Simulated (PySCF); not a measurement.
# Solver options tried on BSe

Aim: find out which solver settings change the answer for BSe.

Method: each script names its method and basis; program: PySCF 2.14.0.

3 further runs of the same task are left out: 3 that didn't finish.

### Step 1. Where the work starts

BSe: 2 atoms, charge 0, spin multiplicity 2.

Bond lengths: B1–Se2 1.930 Å.

### Step 2. Base script

Input file input.py:

```python
from pyscf import gto, scf, mcscf

mol = gto.M(
    atom='B 0 0 0; Se 0 0 1.93',
    basis='sbkjc',
    ecp={'B': 'sbkjc', 'Se': 'sbkjc'},
    charge=0,
    spin=1,
    symmetry=True,
    verbose=4,
)
mf = scf.ROHF(mol)
mf.kernel()
mc = mcscf.CASCI(mf, 6, 7)
mc.kernel()
mc.analyze()
mf.dip_moment()
print('orbital energies (hartree):', mf.mo_energy[..., max(0, mol.nelec[1]-3):mol.nelec[0]+3].round(4))
```

Command:

```
$ OMP_NUM_THREADS=1 python input.py
```

Its log is not repeated here.

Base result: E(SCF) = -11.739807 Eh, 10 cycles, E(CAS) − E(SCF) = -0.03897 Eh, μ = 2.29 D (of the SCF density).

The bond length is a typed value, not an optimised one.

### Step 3. Convergence threshold 1e-07 hartree

Edit 1 changes convergence threshold: default → 1e-07 hartree.

Changes to input.py since step 2:

```diff
@@ -12,2 +12,3 @@
 mf = scf.ROHF(mol)
+mf.conv_tol = 1e-07
 mf.kernel()
```

Command:

```
$ OMP_NUM_THREADS=1 python input.py
```

Output:

```text
PySCF version 2.14.0

[INPUT] verbose = 4
[INPUT] num. atoms = 2
[INPUT] num. electrons = 9
[INPUT] charge = 0
[INPUT] spin (= nelec alpha-beta = 2S) = 1
[INPUT] symmetry True subgroup None
[INPUT] Mole.unit = angstrom
[INPUT] Symbol           X                Y                Z      unit          X                Y                Z       unit  Magmom
[INPUT]  1 B      0.000000000000   0.000000000000   0.000000000000 AA    0.000000000000   0.000000000000   0.000000000000 Bohr   0.0
[INPUT]  2 Se     0.000000000000   0.000000000000   1.930000000000 AA    0.000000000000   0.000000000000   3.647171420411 Bohr   0.0

nuclear repulsion = 4.93533150080829
point group symmetry = Coov
symmetry origin: [0.         0.         3.17958534]
symmetry axis x: [1. 0. 0.]
symmetry axis y: [0. 1. 0.]
symmetry axis z: [0. 0. 1.]
num. orbitals of irrep A1 = 8
num. orbitals of irrep E1x = 4
num. orbitals of irrep E1y = 4
number of shells = 8
number of NR pGTOs = 36
number of NR cGTOs = 16
basis = sbkjc
ecp = {'B': 'sbkjc', 'Se': 'sbkjc'}

******** <class 'pyscf.scf.hf_symm.SymAdaptedROHF'> ********
method = SymAdaptedROHF
initial guess = minao
damping factor = 0
level_shift factor = 0
DIIS = <class 'pyscf.scf.diis.CDIIS'>
diis_start_cycle = 1
diis_space = 8
diis_damp = 0
SCF conv_tol = 1e-07
SCF conv_tol_grad = None
SCF max_cycles = 50
direct_scf = True
direct_scf_tol = 1e-13
num. doubly occ = 4  num. singly occ = 1
Freeze 0 electrons in irreps []
    9 free electrons in irreps A1 E1x E1y
Set gradient conv threshold to 0.000316228
init E= -11.1327913513923
HOMO (A1) = -0.110705287152362  LUMO (E1y) = 0.10415935214528
cycle= 1 E= -11.6440497743494  delta_E= -0.511  |g|= 0.304  |ddm|= 1.82
HOMO (A1) = -0.306984863222605  LUMO (E1y) = -0.0342531431217468
cycle= 2 E= -11.6641184274409  delta_E= -0.0201  |g|= 0.349  |ddm|= 1.06
HOMO (A1) = -0.248147662071133  LUMO (E1y) = 0.0203389588454427
cycle= 3 E= -11.7315481471886  delta_E= -0.0674  |g|= 0.0416  |ddm|= 0.392
HOMO (A1) = -0.23247982417384  LUMO (E1y) = 0.0366250772487447
cycle= 4 E= -11.736717091868  delta_E= -0.00517  |g|= 0.026  |ddm|= 0.171
HOMO (A1) = -0.232706895876625  LUMO (E1y) = 0.037001825962662
cycle= 5 E= -11.7396876069879  delta_E= -0.00297  |g|= 0.00833  |ddm|= 0.193
HOMO (A1) = -0.236548392659166  LUMO (E1y) = 0.0368852335230377
cycle= 6 E= -11.7397489402872  delta_E= -6.13e-05  |g|= 0.00404  |ddm|= 0.0298
HOMO (A1) = -0.235002680530523  LUMO (E1y) = 0.0376973874581588
cycle= 7 E= -11.7398030233466  delta_E= -5.41e-05  |g|= 0.00159  |ddm|= 0.027
HOMO (A1) = -0.235025239806714  LUMO (E1y) = 0.0379127851256987
cycle= 8 E= -11.7398065845509  delta_E= -3.56e-06  |g|= 0.000323  |ddm|= 0.00767
HOMO (A1) = -0.235089605644811  LUMO (E1y) = 0.0378960046381531
cycle= 9 E= -11.7398067934851  delta_E= -2.09e-07  |g|= 3.01e-05  |ddm|= 0.00196
HOMO (A1) = -0.235100533965234  LUMO (E1y) = 0.0378935146249667
cycle= 10 E= -11.7398067942814  delta_E= -7.96e-10  |g|= 7.37e-06  |ddm|= 9.78e-05
HOMO (A1) = -0.235100901274624  LUMO (E1y) = 0.0378922542300341
Extra cycle  E= -11.7398067943407  delta_E= -5.93e-11  |g|= 3.27e-06  |ddm|= 3.47e-05
converged SCF energy = -11.7398067943407
Symmetries of active orbitals: A1 E1x E1y A1 E1x E1y
Active space CI wfn symmetry = A1

******** <class 'pyscf.mcscf.casci_symm.SymAdaptedCASCI'> ********
CAS (4e+3e, 6o), ncore = 1, nvir = 9
natorb = False
canonicalization = True
sorting_mo_energy = False
******** <class 'pyscf.fci.direct_spin1_symm.FCISolver'> ********
max. cycles = 200
conv_tol = 1e-08
davidson only = False
linear dependence = 1e-12
level shift = 0.001
max iter space = 12
nroots = 1
pspace_size = 400
spin = None
Input CI wfn symmetry = A1
Density matrix diagonal elements [1.97818396 1.93685192 1.93685192 1.00850795 0.06980213 0.06980213]
CASCI converged
CASCI E = -11.7787737388079  E(CI) = -9.63275971039512  S^2 = 0.7500000
Natural occ [1.97829047 1.93803278 1.93803278 1.00840143 0.06862126 0.06862126]
Natural orbital (expansion on meta-Lowdin AOs) in CAS space
               #1        #2        #3        #4        #5
0 B 2s           0.60142   0.00000   0.00000  -0.57538   0.00000
0 B 3s           0.04075  -0.00000   0.00000  -0.13497  -0.00000
0 B 2px         -0.00000   0.42912   0.00000  -0.00000   0.77517
0 B 2py         -0.00000   0.00000   0.42912  -0.00000  -0.00000
0 B 2pz          0.17576  -0.00000   0.00000   0.72624  -0.00000
0 B 3px          0.00000   0.13716  -0.00000   0.00000   0.44643
0 B 3py          0.00000   0.00000   0.13716   0.00000  -0.00000
0 B 3pz         -0.03670   0.00000  -0.00000   0.09882  -0.00000
1 Se 4s         -0.42265  -0.00000   0.00000  -0.02622   0.00000
1 Se 5s         -0.06716   0.00000  -0.00000  -0.07643  -0.00000
1 Se 4px        -0.00000   0.87352   0.00000  -0.00000  -0.41683
1 Se 4py        -0.00000   0.00000   0.87352  -0.00000   0.00000
1 Se 4pz        -0.64646   0.00000   0.00000  -0.32709   0.00000
1 Se 5px         0.00000   0.18441  -0.00000   0.00000  -0.16142
1 Se 5py         0.00000  -0.00000   0.18441  -0.00000   0.00000
1 Se 5pz        -0.05782  -0.00000   0.00000   0.00228  -0.00000
               #6
0 B 2s           0.00000
0 B 3s           0.00000
0 B 2px         -0.00000
0 B 2py          0.77517
0 B 2pz          0.00000
0 B 3px         -0.00000
0 B 3py          0.44643
0 B 3pz          0.00000
1 Se 4s          0.00000
1 Se 5s         -0.00000
1 Se 4px         0.00000
1 Se 4py        -0.41683
1 Se 4pz         0.00000
1 Se 5px         0.00000
1 Se 5py        -0.16142
1 Se 5pz         0.00000
<mo_coeff-mcscf|mo_coeff-hf>  1      1        1.00000000
<mo_coeff-mcscf|mo_coeff-hf>  2      2        1.00000000
<mo_coeff-mcscf|mo_coeff-hf>  3      3        1.00000000
<mo_coeff-mcscf|mo_coeff-hf>  4      4        1.00000000
<mo_coeff-mcscf|mo_coeff-hf>  5      5        1.00000000
<mo_coeff-mcscf|mo_coeff-hf>  6      6        1.00000000
<mo_coeff-mcscf|mo_coeff-hf>  7      7        1.00000000
<mo_coeff-mcscf|mo_coeff-hf>  8      8        0.99611119
<mo_coeff-mcscf|mo_coeff-hf>  9      9        0.99334175
<mo_coeff-mcscf|mo_coeff-hf>  10     10       0.96296295
<mo_coeff-mcscf|mo_coeff-hf>  11     11       0.96296295
<mo_coeff-mcscf|mo_coeff-hf>  12     12       0.96296295
<mo_coeff-mcscf|mo_coeff-hf>  13     13       0.96296295
<mo_coeff-mcscf|mo_coeff-hf>  14     14       0.99716498
<mo_coeff-mcscf|mo_coeff-hf>  15     15       0.99992517
<mo_coeff-mcscf|mo_coeff-hf>  16     16       0.99999642
** Largest CI components **
  [alpha occ-orbitals] [beta occ-orbitals]            CI coefficient
  [0 1 2 3]            [0 1 2]                        -0.954450955316
  [0 2 3 4]            [0 2 4]                        -0.100383211659
  [0 1 3 5]            [0 1 5]                        -0.100383211659
 ** Mulliken pop on meta-lowdin orthogonal AOs  **
 ** Mulliken pop  **
pop of  0 B 2s            1.34327
pop of  0 B 3s            0.02270
pop of  0 B 2px           0.39812
pop of  0 B 2py           0.39812
pop of  0 B 2pz           0.75029
pop of  0 B 3px           0.05014
pop of  0 B 3py           0.05014
pop of  0 B 3pz           0.01251
pop of  1 Se 4s           1.86062
pop of  1 Se 5s           0.01707
pop of  1 Se 4px          1.49071
pop of  1 Se 4py          1.49071
pop of  1 Se 4pz          0.97289
pop of  1 Se 5px          0.06769
pop of  1 Se 5py          0.06769
pop of  1 Se 5pz          0.00734
 ** Mulliken atomic charges  **
charge of    0B =     -0.02528
charge of    1Se =      0.02528
Mulliken spin population analysis on meta-Lowdin AOs:
 ** Mulliken pop on meta-lowdin orthogonal AOs  **
 ** Mulliken pop  **
pop of  0 B 2s            0.31000
pop of  0 B 3s            0.01724
pop of  0 B 2px           0.07075
pop of  0 B 2py           0.07075
pop of  0 B 2pz           0.50781
pop of  0 B 3px           0.01434
pop of  0 B 3py           0.01434
pop of  0 B 3pz           0.00923
pop of  1 Se 4s           0.00330
pop of  1 Se 5s           0.00579
pop of  1 Se 4px         -0.06374
pop of  1 Se 4py         -0.06374
pop of  1 Se 4pz          0.11402
pop of  1 Se 5px         -0.00507
pop of  1 Se 5py         -0.00507
pop of  1 Se 5pz          0.00004
 ** Mulliken atomic charges  **
charge of    0B =      1.98554
charge of    1Se =      6.01446
spop of 0 B 2s          0.31000
spop of 0 B 3s          0.01724
spop of 0 B 2px         0.07075
spop of 0 B 2py         0.07075
spop of 0 B 2pz         0.50781
spop of 0 B 3px         0.01434
spop of 0 B 3py         0.01434
spop of 0 B 3pz         0.00923
spop of 1 Se 4s         0.00330
spop of 1 Se 5s         0.00579
spop of 1 Se 4px       -0.06374
spop of 1 Se 4py       -0.06374
spop of 1 Se 4pz        0.11402
spop of 1 Se 5px       -0.00507
spop of 1 Se 5py       -0.00507
spop of 1 Se 5pz        0.00004
Mulliken atomic spins:
spin of  0B =      1.01446
spin of  1Se =     -0.01446
Dipole moment(X, Y, Z, Debye):  0.00000,  0.00000, -2.28629
orbital energies (hartree): [-0.5433 -0.3627 -0.3627 -0.2351  0.0379  0.0379  0.1609]
```

Wall time 0.84 s (1 thread of Intel Xeon Platinum 8375C at 2.90GHz, shared host); peak memory 0.14 GiB.

This run: E(SCF) = -11.739807 Eh (no change), 10 cycles, E(CAS) − E(SCF) = -0.03897 Eh, μ = 2.29 D (of the SCF density).

Natural occupations of the active orbitals: 1.98, 1.94, 1.94, 1.01, 0.07, 0.07. All lie within 0.1 of a whole number.

### Step 4. Convergence threshold 1e-05 hartree

Edit 2 changes convergence threshold: default → 1e-05 hartree.

Changes to input.py since step 2:

```diff
@@ -12,2 +12,3 @@
 mf = scf.ROHF(mol)
+mf.conv_tol = 1e-05
 mf.kernel()
```

Command:

```
$ OMP_NUM_THREADS=1 python input.py
```

Output:

```text
PySCF version 2.14.0

[INPUT] verbose = 4
[INPUT] num. atoms = 2
[INPUT] num. electrons = 9
[INPUT] charge = 0
[INPUT] spin (= nelec alpha-beta = 2S) = 1
[INPUT] symmetry True subgroup None
[INPUT] Mole.unit = angstrom
[INPUT] Symbol           X                Y                Z      unit          X                Y                Z       unit  Magmom
[INPUT]  1 B      0.000000000000   0.000000000000   0.000000000000 AA    0.000000000000   0.000000000000   0.000000000000 Bohr   0.0
[INPUT]  2 Se     0.000000000000   0.000000000000   1.930000000000 AA    0.000000000000   0.000000000000   3.647171420411 Bohr   0.0

nuclear repulsion = 4.93533150080829
point group symmetry = Coov
symmetry origin: [0.         0.         3.17958534]
symmetry axis x: [1. 0. 0.]
symmetry axis y: [0. 1. 0.]
symmetry axis z: [0. 0. 1.]
num. orbitals of irrep A1 = 8
num. orbitals of irrep E1x = 4
num. orbitals of irrep E1y = 4
number of shells = 8
number of NR pGTOs = 36
number of NR cGTOs = 16
basis = sbkjc
ecp = {'B': 'sbkjc', 'Se': 'sbkjc'}

******** <class 'pyscf.scf.hf_symm.SymAdaptedROHF'> ********
method = SymAdaptedROHF
initial guess = minao
damping factor = 0
level_shift factor = 0
DIIS = <class 'pyscf.scf.diis.CDIIS'>
diis_start_cycle = 1
diis_space = 8
diis_damp = 0
SCF conv_tol = 1e-05
SCF conv_tol_grad = None
SCF max_cycles = 50
direct_scf = True
direct_scf_tol = 1e-13
num. doubly occ = 4  num. singly occ = 1
Freeze 0 electrons in irreps []
    9 free electrons in irreps A1 E1x E1y
Set gradient conv threshold to 0.00316228
init E= -11.1327913513923
HOMO (A1) = -0.110705287152362  LUMO (E1y) = 0.10415935214528
cycle= 1 E= -11.6440497743494  delta_E= -0.511  |g|= 0.304  |ddm|= 1.82
HOMO (A1) = -0.306984863222605  LUMO (E1y) = -0.0342531431217468
cycle= 2 E= -11.6641184274409  delta_E= -0.0201  |g|= 0.349  |ddm|= 1.06
HOMO (A1) = -0.248147662071133  LUMO (E1y) = 0.0203389588454427
cycle= 3 E= -11.7315481471886  delta_E= -0.0674  |g|= 0.0416  |ddm|= 0.392
HOMO (A1) = -0.23247982417384  LUMO (E1y) = 0.0366250772487447
cycle= 4 E= -11.736717091868  delta_E= -0.00517  |g|= 0.026  |ddm|= 0.171
HOMO (A1) = -0.232706895876625  LUMO (E1y) = 0.037001825962662
cycle= 5 E= -11.7396876069879  delta_E= -0.00297  |g|= 0.00833  |ddm|= 0.193
HOMO (A1) = -0.236548392659166  LUMO (E1y) = 0.0368852335230377
cycle= 6 E= -11.7397489402872  delta_E= -6.13e-05  |g|= 0.00404  |ddm|= 0.0298
HOMO (A1) = -0.235002680530523  LUMO (E1y) = 0.0376973874581588
cycle= 7 E= -11.7398030233466  delta_E= -5.41e-05  |g|= 0.00159  |ddm|= 0.027
HOMO (A1) = -0.235025239806714  LUMO (E1y) = 0.0379127851256987
cycle= 8 E= -11.7398065845509  delta_E= -3.56e-06  |g|= 0.000323  |ddm|= 0.00767
HOMO (A1) = -0.235083469332731  LUMO (E1y) = 0.0379084649666325
Extra cycle  E= -11.739806763574  delta_E= -1.79e-07  |g|= 0.00012  |ddm|= 0.0013
converged SCF energy = -11.739806763574
Symmetries of active orbitals: A1 E1x E1y A1 E1x E1y
Active space CI wfn symmetry = A1

******** <class 'pyscf.mcscf.casci_symm.SymAdaptedCASCI'> ********
CAS (4e+3e, 6o), ncore = 1, nvir = 9
natorb = False
canonicalization = True
sorting_mo_energy = False
******** <class 'pyscf.fci.direct_spin1_symm.FCISolver'> ********
max. cycles = 200
conv_tol = 1e-08
davidson only = False
linear dependence = 1e-12
level shift = 0.001
max iter space = 12
nroots = 1
pspace_size = 400
spin = None
Input CI wfn symmetry = A1
Density matrix diagonal elements [1.97819929 1.93687388 1.93687388 1.00849685 0.06977806 0.06977806]
CASCI converged
CASCI E = -11.7787558744983  E(CI) = -9.63273534951636  S^2 = 0.7500000
Natural occ [1.97830339 1.93805688 1.93805688 1.00839274 0.06859505 0.06859505]
Natural orbital (expansion on meta-Lowdin AOs) in CAS space
               #1        #2        #3        #4        #5
0 B 2s           0.60143   0.00000   0.00000  -0.57536   0.00000
0 B 3s           0.04075  -0.00000   0.00000  -0.13492  -0.00000
0 B 2px         -0.00000   0.42907   0.00000  -0.00000   0.77516
0 B 2py         -0.00000   0.00000   0.42907  -0.00000  -0.00000
0 B 2pz          0.17582  -0.00000   0.00000   0.72635  -0.00000
0 B 3px          0.00000   0.13718  -0.00000   0.00000   0.44650
0 B 3py          0.00000   0.00000   0.13718   0.00000  -0.00000
0 B 3pz         -0.03669   0.00000  -0.00000   0.09880  -0.00000
1 Se 4s         -0.42264  -0.00000   0.00000  -0.02630   0.00000
1 Se 5s         -0.06716   0.00000  -0.00000  -0.07644  -0.00000
1 Se 4px        -0.00000   0.87354   0.00000  -0.00000  -0.41679
1 Se 4py        -0.00000   0.00000   0.87354  -0.00000   0.00000
1 Se 4pz        -0.64644   0.00000   0.00000  -0.32692   0.00000
1 Se 5px         0.00000   0.18442  -0.00000   0.00000  -0.16141
1 Se 5py         0.00000  -0.00000   0.18442  -0.00000   0.00000
1 Se 5pz        -0.05780  -0.00000   0.00000   0.00228  -0.00000
               #6
0 B 2s           0.00000
0 B 3s           0.00000
0 B 2px         -0.00000
0 B 2py          0.77516
0 B 2pz          0.00000
0 B 3px         -0.00000
0 B 3py          0.44650
0 B 3pz          0.00000
1 Se 4s          0.00000
1 Se 5s         -0.00000
1 Se 4px         0.00000
1 Se 4py        -0.41679
1 Se 4pz         0.00000
1 Se 5px         0.00000
1 Se 5py        -0.16141
1 Se 5pz         0.00000
<mo_coeff-mcscf|mo_coeff-hf>  1      1        1.00000000
<mo_coeff-mcscf|mo_coeff-hf>  2      2        1.00000000
<mo_coeff-mcscf|mo_coeff-hf>  3      3        1.00000000
<mo_coeff-mcscf|mo_coeff-hf>  4      4        1.00000000
<mo_coeff-mcscf|mo_coeff-hf>  5      5        1.00000000
<mo_coeff-mcscf|mo_coeff-hf>  6      6        1.00000000
<mo_coeff-mcscf|mo_coeff-hf>  7      7        1.00000000
<mo_coeff-mcscf|mo_coeff-hf>  8      8        0.99611551
<mo_coeff-mcscf|mo_coeff-hf>  9      9        0.99333453
<mo_coeff-mcscf|mo_coeff-hf>  10     10       0.96295451
<mo_coeff-mcscf|mo_coeff-hf>  11     11       0.96295451
<mo_coeff-mcscf|mo_coeff-hf>  12     12       0.96295451
<mo_coeff-mcscf|mo_coeff-hf>  13     13       0.96295451
<mo_coeff-mcscf|mo_coeff-hf>  14     14       0.99715309
<mo_coeff-mcscf|mo_coeff-hf>  15     15       0.99992494
<mo_coeff-mcscf|mo_coeff-hf>  16     16       0.99999641
** Largest CI components **
  [alpha occ-orbitals] [beta occ-orbitals]            CI coefficient
  [0 1 2 3]            [0 1 2]                        -0.954463757442
  [0 2 3 4]            [0 2 4]                        -0.100362587764
  [0 1 3 5]            [0 1 5]                        -0.100362587764
 ** Mulliken pop on meta-lowdin orthogonal AOs  **
 ** Mulliken pop  **
pop of  0 B 2s            1.34322
pop of  0 B 3s            0.02268
pop of  0 B 2px           0.39802
pop of  0 B 2py           0.39802
pop of  0 B 2pz           0.75054
pop of  0 B 3px           0.05015
pop of  0 B 3py           0.05015
pop of  0 B 3pz           0.01251
pop of  1 Se 4s           1.86062
pop of  1 Se 5s           0.01707
pop of  1 Se 4px          1.49079
pop of  1 Se 4py          1.49079
pop of  1 Se 4pz          0.97272
pop of  1 Se 5px          0.06770
pop of  1 Se 5py          0.06770
pop of  1 Se 5pz          0.00734
 ** Mulliken atomic charges  **
charge of    0B =     -0.02528
charge of    1Se =      0.02528
Mulliken spin population analysis on meta-Lowdin AOs:
 ** Mulliken pop on meta-lowdin orthogonal AOs  **
 ** Mulliken pop  **
pop of  0 B 2s            0.30998
pop of  0 B 3s            0.01723
pop of  0 B 2px           0.07073
pop of  0 B 2py           0.07073
pop of  0 B 2pz           0.50796
pop of  0 B 3px           0.01434
pop of  0 B 3py           0.01434
pop of  0 B 3pz           0.00922
pop of  1 Se 4s           0.00330
pop of  1 Se 5s           0.00579
pop of  1 Se 4px         -0.06373
pop of  1 Se 4py         -0.06373
pop of  1 Se 4pz          0.11391
pop of  1 Se 5px         -0.00507
pop of  1 Se 5py         -0.00507
pop of  1 Se 5pz          0.00004
 ** Mulliken atomic charges  **
charge of    0B =      1.98547
charge of    1Se =      6.01453
spop of 0 B 2s          0.30998
spop of 0 B 3s          0.01723
spop of 0 B 2px         0.07073
spop of 0 B 2py         0.07073
spop of 0 B 2pz         0.50796
spop of 0 B 3px         0.01434
spop of 0 B 3py         0.01434
spop of 0 B 3pz         0.00922
spop of 1 Se 4s         0.00330
spop of 1 Se 5s         0.00579
spop of 1 Se 4px       -0.06373
spop of 1 Se 4py       -0.06373
spop of 1 Se 4pz        0.11391
spop of 1 Se 5px       -0.00507
spop of 1 Se 5py       -0.00507
spop of 1 Se 5pz        0.00004
Mulliken atomic spins:
spin of  0B =      1.01453
spin of  1Se =     -0.01453
Dipole moment(X, Y, Z, Debye):  0.00000,  0.00000, -2.28761
orbital energies (hartree): [-0.5432 -0.3627 -0.3627 -0.2351  0.0379  0.0379  0.1609]
```

Wall time 0.79 s (1 thread of Intel Xeon Platinum 8375C at 2.90GHz, shared host).

This run: E(SCF) = -11.739807 Eh (no change), 8 cycles, E(CAS) − E(SCF) = -0.03895 Eh, μ = 2.29 D (of the SCF density).

Natural occupations of the active orbitals: 1.98, 1.94, 1.94, 1.01, 0.07, 0.07. All lie within 0.1 of a whole number.

(Part 1 of 3 ends here.)
